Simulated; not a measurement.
# Ca: single points about a listed cell

Method: DFT PBE, scalar-relativistic, plane waves, PAW.

### 1 The starting structure

It takes space group Cmcm (No. 63, orthorhombic). Conventional cell: a = 3.943 Å, b = 6.791 Å, c = 6.509 Å, α = 90.00°, β = 90.00°, γ = 90.00°. Ca (site symmetry m2m) has 12 Ca at 3.93 to 3.98 Å as nearest neighbours.

As a file:

```cif
data_structure
_symmetry_space_group_name_H-M 'P 1'
_symmetry_Int_Tables_number 1
_cell_length_a 3.9262
_cell_length_b 3.9262
_cell_length_c 6.5091
_cell_angle_alpha 90.000
_cell_angle_beta 90.000
_cell_angle_gamma 119.725
_cell_volume 87.14
loop_
_atom_site_label
_atom_site_type_symbol
_atom_site_fract_x
_atom_site_fract_y
_atom_site_fract_z
_atom_site_occupancy
Ca1 Ca 0.83559 0.16441 0.25000 1
Ca2 Ca 0.16441 0.83559 0.75000 1
```

The structure comes from the Materials Project (structure only).

### 2 Another functional, on a distorted cell: PBEsol

The change: strain xx, yy, zz, yz, xz, xy = +1.6, +1.6, +1.6, +0.0, +0.0, +0.0 %.

input.yaml

```yaml
crystal:
  lattice:
    - [2.0026389961, -3.4495124288, 0.0]
    - [2.0026389961, 3.4495124288, 0.0]
    - [0.0, 0.0, 6.6126717078]
  atoms:
    - { symbol: Ca, position: [0.8355866, 0.1644134, 0.25] }
    - { symbol: Ca, position: [0.1644134, 0.8355866, 0.75] }
basis:
  ecutwfc: 420
kpoints:
  mp_grid: { grid: [12, 12, 8] }
hamiltonian:
  xc: pbesol
scf:
  occupations: { method: gaussian, width: 0.1 }
output:
  forces: true
  stress: true
  eigenvalues: true
```

Command:

```console
$ dft run input.yaml --threads 1 --pin off --max-ram 1331MiB --backend cpu --events-out ev --progress --plain --runs-dir out
```

Q: Estimate wall time and peak memory on 1 thread of an Arm CPU, shared host.

About 22 s, with a peak of 0.53 GiB.
